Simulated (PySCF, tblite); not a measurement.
# C41H54O9: electronic excitations, NMR shifts, part 2 of 2

tblite 0.8.0 and PySCF 2.14.0. Atoms count from 0. The steps go on from the part before.

### 4 NMR shifts: GIAO KT3/pcSseg-1

Job settings and geometry (Å):

```
{"job": {"kind": "nmr", "xc": "KT3", "basis": "pcSseg-1", "pop": false}, "charge": 0, "multiplicity": 1}
C     -4.328409     1.287591     4.126691
C     -4.071056     2.118279     2.875273
C     -2.682272     1.840398     2.283568
C     -2.409345     2.737054     1.068233
C     -0.972754     2.568084     0.560741
C     -0.711485     3.368472    -0.724987
C     -1.359973     2.748171    -1.969399
C     -1.095560     3.627441    -3.194351
C     -0.866600     1.342454    -2.211263
C     -1.752784     0.273341    -2.182303
C     -1.333585    -1.018955    -2.442979
C     -0.000729    -1.248038    -2.736127
O      0.448835    -2.548454    -3.007892
C      0.302357    -2.957399    -4.275416
O     -0.181141    -2.298612    -5.152621
O      0.790220    -4.186184    -4.363189
C      0.798600    -4.875749    -5.641378
C      1.643983    -4.102448    -6.653041
C     -0.629791    -5.065605    -6.149258
C      1.443645    -6.225895    -5.329716
C      0.906086    -0.200520    -2.756162
C      0.471266     1.083765    -2.487752
C      0.033967     2.980606     1.605282
C      1.037915     2.100198     1.988379
C      1.998988     2.469506     2.911652
C      1.958850     3.738369     3.465622
O      2.914171     4.103139     4.419991
C      3.921445     4.877560     3.987248
O      4.071755     5.226875     2.850421
O      4.682720     5.155181     5.031798
C      5.914688     5.907801     4.868930
C      6.873437     5.137400     3.962176
C      6.471792     6.001233     6.288960
C      5.623677     7.301114     4.313792
C      0.969059     4.634119     3.095418
C      0.015716     4.250747     2.170805
C     -2.526236     0.390229     1.902510
C     -3.364317    -0.208806     0.971229
C     -3.219324    -1.538013     0.615124
C     -2.204855    -2.287661     1.189051
O     -1.995933    -3.639702     0.950410
C     -2.305989    -4.225020    -0.213024
O     -2.737994    -3.678358    -1.189132
O     -2.038230    -5.511879    -0.065460
C     -2.184546    -6.434636    -1.175697
C     -1.235392    -6.044003    -2.306825
C     -1.786468    -7.782649    -0.575651
C     -3.633668    -6.471486    -1.660026
C     -1.356769    -1.706946     2.124225
C     -1.523833    -0.382721     2.476569
H     -5.321669     1.488398     4.522102
H     -3.596328     1.524306     4.895998
H     -4.254877     0.226367     3.900301
H     -4.840696     1.905515     2.131202
H     -4.138753     3.178688     3.128076
H     -1.936538     2.074582     3.051264
H     -2.588202     3.777776     1.343147
H     -3.106406     2.478910     0.271254
H     -0.815187     1.508392     0.333273
H      0.367666     3.425244    -0.879900
H     -1.080298     4.388351    -0.601640
H     -2.442876     2.704014    -1.816958
H     -1.546164     3.185085    -4.079523
H     -0.028770     3.736088    -3.370942
H     -1.521039     4.617373    -3.045489
H     -2.795969     0.450631    -1.966303
H     -2.028463    -1.843239    -2.418758
H      1.711829    -4.667102    -7.578684
H      1.194018    -3.135881    -6.861628
H      2.646713    -3.946743    -6.261030
H     -0.618506    -5.666838    -7.053980
H     -1.229961    -5.570716    -5.396454
H     -1.081955    -4.103114    -6.370648
H      1.494692    -6.828850    -6.231443
H      0.862409    -6.752985    -4.579088
H      2.448172    -6.078405    -4.943628
H      1.941104    -0.396782    -2.992082
H      1.187112     1.891595    -2.511590
H      1.072172     1.114378     1.547292
H      2.782942     1.786169     3.199342
H      6.464888     5.060079     2.958237
H      7.032108     4.135601     4.355692
H      7.828764     5.652274     3.915438
H      7.414496     6.539951     6.285413
H      6.630770     5.004984     6.691666
H      5.766048     6.520566     6.931152
H      6.545053     7.875505     4.274598
H      4.914124     7.818330     4.955896
H      5.207283     7.232314     3.312746
H      0.957636     5.624395     3.525424
H     -0.745199     4.960406     1.883773
H     -4.160321     0.360121     0.514386
H     -3.887324    -1.983043    -0.103654
H     -0.215921    -5.964057    -1.936535
H     -1.271867    -6.802869    -3.083917
H     -1.521411    -5.085956    -2.731805
H     -1.841510    -8.559702    -1.331812
H     -0.772664    -7.730297    -0.189407
H     -2.453314    -8.034777     0.244242
H     -3.919956    -5.512093    -2.081674
H     -3.738739    -7.236862    -2.424008
H     -4.300320    -6.706691    -0.833162
H     -0.580905    -2.308312     2.570800
H     -0.864852     0.061586     3.208735
```

Level: GIAO KT3/pcSseg-1 NMR shielding, non-relativistic, gas phase.

Log:

```text
start: PBE on a coarse grid of 81451 points
cycle   1  E = -2267.3171508809  dE =  7.307e+00  |g| = 2.291e+00  |ddm| = 9.876e+00
cycle   2  E = -2264.4542847107  dE =  2.863e+00  |g| = 4.393e+00  |ddm| = 5.081e+00
cycle   3  E = -2268.0764496455  dE = -3.622e+00  |g| = 1.253e+00  |ddm| = 3.914e+00
cycle   4  E = -2268.3951198155  dE = -3.187e-01  |g| = 2.813e-01  |ddm| = 1.249e+00
cycle   5  E = -2268.4047928846  dE = -9.673e-03  |g| = 1.569e-01  |ddm| = 3.135e-01
cycle   6  E = -2268.4096568091  dE = -4.864e-03  |g| = 5.636e-02  |ddm| = 1.950e-01
cycle   7  E = -2268.4104152398  dE = -7.584e-04  |g| = 2.346e-02  |ddm| = 8.280e-02
cycle   8  E = -2268.4105445492  dE = -1.293e-04  |g| = 4.831e-03  |ddm| = 2.461e-02
final grid: 734645 points
cycle   9  E = -2306.8226707455  dE = -1.106e-01  |g| = 3.198e-01  |ddm| = 1.310e+00
cycle  10  E = -2306.7848701921  dE =  3.780e-02  |g| = 5.585e-01  |ddm| = 6.702e-01
cycle  11  E = -2306.8398102639  dE = -5.494e-02  |g| = 3.761e-02  |ddm| = 4.392e-01
cycle  12  E = -2306.8400457793  dE = -2.355e-04  |g| = 2.056e-02  |ddm| = 5.435e-02
cycle  13  E = -2306.8401320571  dE = -8.628e-05  |g| = 6.396e-03  |ddm| = 2.461e-02
cycle  14  E = -2306.8401450023  dE = -1.295e-05  |g| = 1.590e-03  |ddm| = 8.680e-03
cycle  15  E = -2306.8401432323  dE =  1.770e-06  |g| = 8.675e-04  |ddm| = 2.633e-03
cycle  16  E = -2306.8401428263  dE =  4.060e-07  |g| = 2.641e-04  |ddm| = 1.008e-03
cycle  17  E = -2306.8401463052  dE = -3.479e-06  |g| = 9.715e-05  |ddm| = 3.465e-04
converged SCF energy = -2306.8401463052

GIAO shielding tensors (ppm)
atom      isotropic    diamagn.    paramagn.     s11        s22        s33       span
  0 C      169.072     247.252     -78.180    157.915    165.612    183.690     25.775
  1 C      149.035     252.338    -103.304    137.458    142.046    167.599     30.141
  2 C      135.076     255.227    -120.151    125.909    138.347    140.972     15.063
  3 C      138.883     263.454    -124.571    121.801    138.137    156.711     34.910
  4 C      140.180     255.329    -115.149    129.210    137.888    153.441     24.231
  5 C      133.556     261.700    -128.143    116.124    125.722    158.823     42.699
  6 C      141.332     253.742    -112.410    132.174    135.006    156.815     24.640
  7 C      158.522     250.230     -91.708    142.084    150.243    183.238     41.154
  8 C       47.904     275.455    -227.551    -33.345      5.750    171.308    204.653
  9 C       58.766     264.725    -205.959    -35.593     58.086    153.805    189.398
 10 C       63.768     268.205    -204.437    -17.953     42.888    166.369    184.322
 11 C       36.744     276.088    -239.345    -44.602     52.326    102.507    147.109
 12 O      112.938     426.866    -313.928     28.444    108.388    201.981    173.536
 13 C       33.628     260.425    -226.797    -45.894     53.833     92.946    138.840
 14 O       25.991     403.124    -377.133    -98.552    -88.383    264.909    363.461
 15 O      133.417     417.036    -283.619     46.251    174.381    179.619    133.367
 16 C      102.646     218.035    -115.389     77.479     80.602    149.858     72.379
 17 C      158.790     245.426     -86.636    139.372    150.747    186.251     46.879
 18 C      159.324     244.933     -85.610    140.470    153.259    184.241     43.771
 19 C      153.697     247.371     -93.674    136.974    140.408    183.710     46.736
 20 C       67.805     264.554    -196.749    -16.990     58.546    161.860    178.850
 21 C       67.186     265.645    -198.459    -27.750     53.577    175.730    203.480
 22 C       45.501     273.374    -227.873    -33.599     -0.663    170.765    204.364
 23 C       60.093     270.657    -210.563    -31.409     57.282    154.408    185.817
 24 C       68.251     269.507    -201.256    -15.938     60.080    160.611    176.549
 25 C       37.024     286.163    -249.139    -42.896     50.567    103.401    146.297
 26 O      112.578     421.104    -308.526     30.835    105.444    201.454    170.619
 27 C       33.949     263.674    -229.725    -45.406     52.803     94.451    139.857
 28 O       30.415     406.932    -376.517    -92.473    -81.958    265.676    358.148
 29 O      132.768     405.779    -273.011     45.428    174.366    178.510    133.082
 30 C      102.278     217.419    -115.141     77.612     79.634    149.588     71.977
 31 C      159.041     249.896     -90.855    139.654    151.716    185.754     46.100
 32 C      153.281     243.007     -89.726    136.285    138.871    184.688     48.403
 33 C      158.790     240.633     -81.843    140.590    150.626    185.153     44.563
 34 C       65.914     261.294    -195.380    -19.135     55.485    161.392    180.527
 35 C       65.533     258.439    -192.905    -30.505     54.689    172.416    202.921
 36 C       49.777     276.025    -226.247    -32.095      9.610    171.817    203.911
 37 C       65.696     263.475    -197.779    -31.563     52.607    176.044    207.608
 38 C       68.765     265.841    -197.076    -11.463     44.343    173.415    184.877
 39 C       37.446     275.307    -237.861    -38.201     45.101    105.439    143.640
 40 O      118.940     413.640    -294.699     20.586    133.273    202.962    182.376
 41 C       36.545     265.101    -228.556    -42.816     52.908     99.542    142.359
 42 O       39.983     414.513    -374.530    -91.369    -59.627    270.946    362.315
 43 O      126.093     410.671    -284.578     42.329    164.335    171.616    129.287
 44 C      102.322     230.315    -127.993     77.990     80.129    148.848     70.857
 45 C      155.007     256.633    -101.626    135.345    145.512    184.166     48.821
 46 C      153.211     247.264     -94.054    135.498    139.270    184.865     49.367
 47 C      158.389     244.859     -86.470    140.416    149.841    184.910     44.494
 48 C       72.441     266.942    -194.501     -6.824     61.715    162.433    169.257
 49 C       58.009     264.299    -206.290    -39.084     57.702    155.408    194.492
 50 H       30.911      23.465       7.446     26.091     27.067     39.574     13.483
 51 H       31.370      31.165       0.205     26.690     30.235     37.186     10.495
 52 H       31.262      33.123      -1.861     25.140     33.577     35.068      9.928
 53 H       30.148      36.125      -5.977     26.189     30.305     33.950      7.762
 54 H       30.181      32.680      -2.499     25.197     29.743     35.603     10.406
 55 H       29.885      45.139     -15.254     26.074     28.881     34.700      8.626
 56 H       30.020      45.612     -15.592     25.976     29.866     34.218      8.242
 57 H       29.576      46.574     -16.998     26.502     30.694     31.532      5.030
 58 H       29.990      48.471     -18.480     25.642     31.438     32.892      7.250
 59 H       30.134      45.924     -15.790     26.022     31.472     32.909      6.888
 60 H       30.010      44.166     -14.155     25.090     31.336     33.605      8.515
 61 H       29.081      43.575     -14.494     26.785     29.097     31.362      4.578
 62 H       30.437      32.403      -1.966     25.675     28.680     36.956     11.282
 63 H       30.615      35.575      -4.960     26.645     29.653     35.548      8.903
 64 H       30.550      31.469      -0.919     25.847     27.970     37.835     11.988
 65 H       24.735      47.248     -22.513     20.446     24.686     29.073      8.626
 66 H       23.923      47.847     -23.924     18.629     25.839     27.301      8.671
 67 H       30.879      24.322       6.558     26.832     28.357     37.448     10.616
 68 H       28.838      30.375      -1.537     23.212     30.843     32.459      9.247
 69 H       30.712      32.019      -1.307     27.426     28.588     36.121      8.695
 70 H       30.896      23.700       7.196     27.048     28.452     37.189     10.140
 71 H       30.575      31.221      -0.646     26.698     29.250     35.777      9.080
 72 H       28.797      30.156      -1.359     24.380     29.749     32.262      7.882
 73 H       30.761      24.339       6.422     27.248     28.161     36.874      9.626
 74 H       30.279      31.777      -1.498     25.666     30.057     35.114      9.448
 75 H       30.303      32.290      -1.987     27.623     27.887     35.398      7.775
 76 H       24.912      44.370     -19.459     20.802     25.056     28.876      8.074
 77 H       24.751      45.738     -20.988     21.287     22.924     30.042      8.755
 78 H       25.081      52.619     -27.538     21.502     23.421     30.321      8.819
 79 H       24.822      46.753     -21.931     20.264     24.455     29.746      9.482
 80 H       28.955      35.797      -6.842     23.849     30.232     32.785      8.936
 81 H       30.625      36.655      -6.030     27.412     28.724     35.737      8.325
 82 H       30.799      28.859       1.940     26.973     28.529     36.895      9.922
 83 H       30.676      19.209      11.467     27.244     28.100     36.683      9.439
 84 H       30.211      28.140       2.070     26.741     28.454     35.437      8.696
 85 H       30.212      24.396       5.816     26.878     28.270     35.487      8.609
 86 H       30.777      21.073       9.703     27.053     28.399     36.878      9.826
 87 H       30.584      24.812       5.772     27.482     28.498     35.772      8.291
 88 H       28.689      28.057       0.632     23.224     30.146     32.698      9.474
 89 H       24.684      35.689     -11.006     20.296     24.520     29.235      8.939
 90 H       24.458      43.496     -19.038     20.184     21.821     31.371     11.187
 91 H       24.377      44.676     -20.299     20.328     22.547     30.255      9.926
 92 H       23.491      42.353     -18.862     19.401     20.922     30.150     10.748
 93 H       30.091      44.496     -14.405     27.352     28.424     34.496      7.145
 94 H       30.532      34.240      -3.708     25.554     29.748     36.294     10.741
 95 H       28.618      43.886     -15.268     22.058     29.979     33.819     11.761
 96 H       30.636      24.912       5.724     27.035     28.437     36.436      9.401
 97 H       30.118      32.735      -2.617     26.642     28.406     35.306      8.663
 98 H       30.188      28.175       2.013     26.684     27.845     36.036      9.352
 99 H       28.522      31.424      -2.902     23.441     29.812     32.312      8.871
100 H       30.634      24.653       5.981     27.342     28.249     36.312      8.970
101 H       30.482      27.237       3.245     27.276     28.045     36.124      8.848
102 H       25.049      45.341     -20.292     20.868     25.512     28.768      7.900
103 H       24.948      46.556     -21.608     22.187     24.000     28.658      6.471
```

Wall time 2.5 min (4 threads of Intel Xeon Platinum 8259CL at 2.50GHz, shared host); peak memory 3 GiB.

Shifts follow as δ = σ(reference) − σ, with reference shieldings (ppm) from runs at the same level and on the same kind of geometry: 1H TMS 31.76, 13C TMS 184.7, 17O H2O 330.8. The references are single molecules in the gas phase, so shifts against H2O, NH3, PH3, H3PO4 or CFCl3 are not on the usual liquid scales and can be off by tens of ppm. Atoms listed in one row are averaged.

| atoms | environment | σ (ppm) | δ (ppm) |
| --- | --- | --- | --- |
| C13 | carbonate carbon | 33.6 | 151.1 |
| C27 | carbonate carbon | 33.9 | 150.8 |
| C41 | carbonate carbon | 36.5 | 148.2 |
| C11 | aromatic carbon bearing oxygen | 36.7 | 148.0 |
| C25 | aromatic carbon bearing oxygen | 37.0 | 147.7 |
| C39 | aromatic carbon bearing oxygen | 37.4 | 147.3 |
| C22 | substituted aromatic carbon | 45.5 | 139.2 |
| C8 | substituted aromatic carbon | 47.9 | 136.8 |
| C36 | substituted aromatic carbon | 49.8 | 134.9 |
| C37, C49 | aromatic CH | 61.9 | 122.9 |
| C23, C35 | aromatic CH | 62.8 | 121.9 |
| C9, C21 | aromatic CH | 63.0 | 121.7 |
| C10, C20 | aromatic CH | 65.8 | 118.9 |
| C24, C34 | aromatic CH | 67.1 | 117.6 |
| C38, C48 | aromatic CH | 70.6 | 114.1 |
| C30 | fully substituted sp3 carbon bonded to O | 102.3 | 82.4 |
| C44 | fully substituted sp3 carbon bonded to O | 102.3 | 82.4 |
| C16 | fully substituted sp3 carbon bonded to O | 102.6 | 82.1 |
| C5 | sp3 CH2 | 133.6 | 51.2 |
| C2 | sp3 CH on an aromatic ring | 135.1 | 49.6 |
| C3 | sp3 CH2 | 138.9 | 45.8 |
| C4 | sp3 CH on an aromatic ring | 140.2 | 44.5 |
| C6 | sp3 CH on an aromatic ring | 141.3 | 43.4 |
| C1 | sp3 CH2 | 149.0 | 35.7 |
| C45, C46, C47 | methyl carbon | 155.5 | 29.2 |
| C31, C32, C33 | methyl carbon | 157.0 | 27.7 |
| C17, C18, C19 | methyl carbon | 157.3 | 27.5 |
| C7 | methyl carbon | 158.5 | 26.2 |
| C0 | methyl carbon | 169.1 | 15.6 |
| H92, H102 | hydrogen on an aromatic CH | 24.27 | 7.49 |
| H66, H76 | hydrogen on an aromatic CH | 24.42 | 7.34 |
| H91, H103 | hydrogen on an aromatic CH | 24.66 | 7.10 |
| H65, H77 | hydrogen on an aromatic CH | 24.74 | 7.02 |
| H79, H89 | hydrogen on an aromatic CH | 24.75 | 7.01 |
| H78, H90 | hydrogen on an aromatic CH | 24.77 | 6.99 |
| H61 | hydrogen on an sp3 CH on an aromatic ring | 29.08 | 2.68 |
| H57 | hydrogen on an sp3 CH2 | 29.58 | 2.18 |
| H55 | hydrogen on an sp3 CH on an aromatic ring | 29.89 | 1.88 |
| H93, H94, H95, H96, H97 and 4 more | hydrogen on a methyl carbon | 29.98 | 1.78 |
| H58 | hydrogen on an sp3 CH on an aromatic ring | 29.99 | 1.77 |

Ring of atoms C8, C9, C10, C11, C20, C21: NICS(0) -9.9, NICS(1) -10.9, NICS(1)zz -27.3 ppm (means of both faces).

Ring of atoms C22, C23, C24, C25, C34, C35: NICS(0) -9.5, NICS(1) -10.5, NICS(1)zz -25.6 ppm (means of both faces).

Ring of atoms C36, C37, C38, C39, C48, C49: NICS(0) -9.6, NICS(1) -10.6, NICS(1)zz -27.6 ppm (means of both faces).

### 5 Results

The summary covers parts 1 to 2.

```
                                                              quantity                                                                                                          value
                                        lowest singlet (PBE0/def2-SVP)                                                                                    5.32 eV (233 nm), f = 0.011
                              brightest single state of those computed                                                                                    state 6, 5.86 eV, f = 0.028
                                                        lowest triplet                                                                                                        4.04 eV
13C shifts against TMS (KT3/pcSseg-1, means over atoms taken as alike)  151.1, 150.8, 148.2, 148.0, 147.7, 147.3, 139.2, 136.8, 134.9, 122.9, 121.9, 121.7, 118.9, 117.6 ppm and more
 1H shifts against TMS (KT3/pcSseg-1, means over atoms taken as alike)                7.49, 7.34, 7.10, 7.02, 7.01, 6.99, 2.68, 2.18, 1.88, 1.78, 1.77, 1.75, 1.74, 1.63 ppm and more
                                 17O shifts against H2O (KT3/pcSseg-1)                                              304.8, 300.4, 290.8, 218.2, 217.8, 211.8, 204.7, 198.0, 197.4 ppm
```

The lowest singlet, at 5.32 eV, is HOMO→LUMO 0.46, HOMO−1→LUMO 0.10 and is weak; of the 6 states computed, the strongest absorption comes from state 6 at 5.86 eV (the last computed, so partners may be missing). The lowest triplet lies 1.28 eV below the lowest singlet. NICS(1)zz of -27 ppm above the planar ring from C8 marks a diatropic (aromatic) ring current. NICS(1)zz of -26 ppm above the planar ring from C22 marks a diatropic (aromatic) ring current. NICS(1)zz of -28 ppm above the planar ring from C36 marks a diatropic (aromatic) ring current.
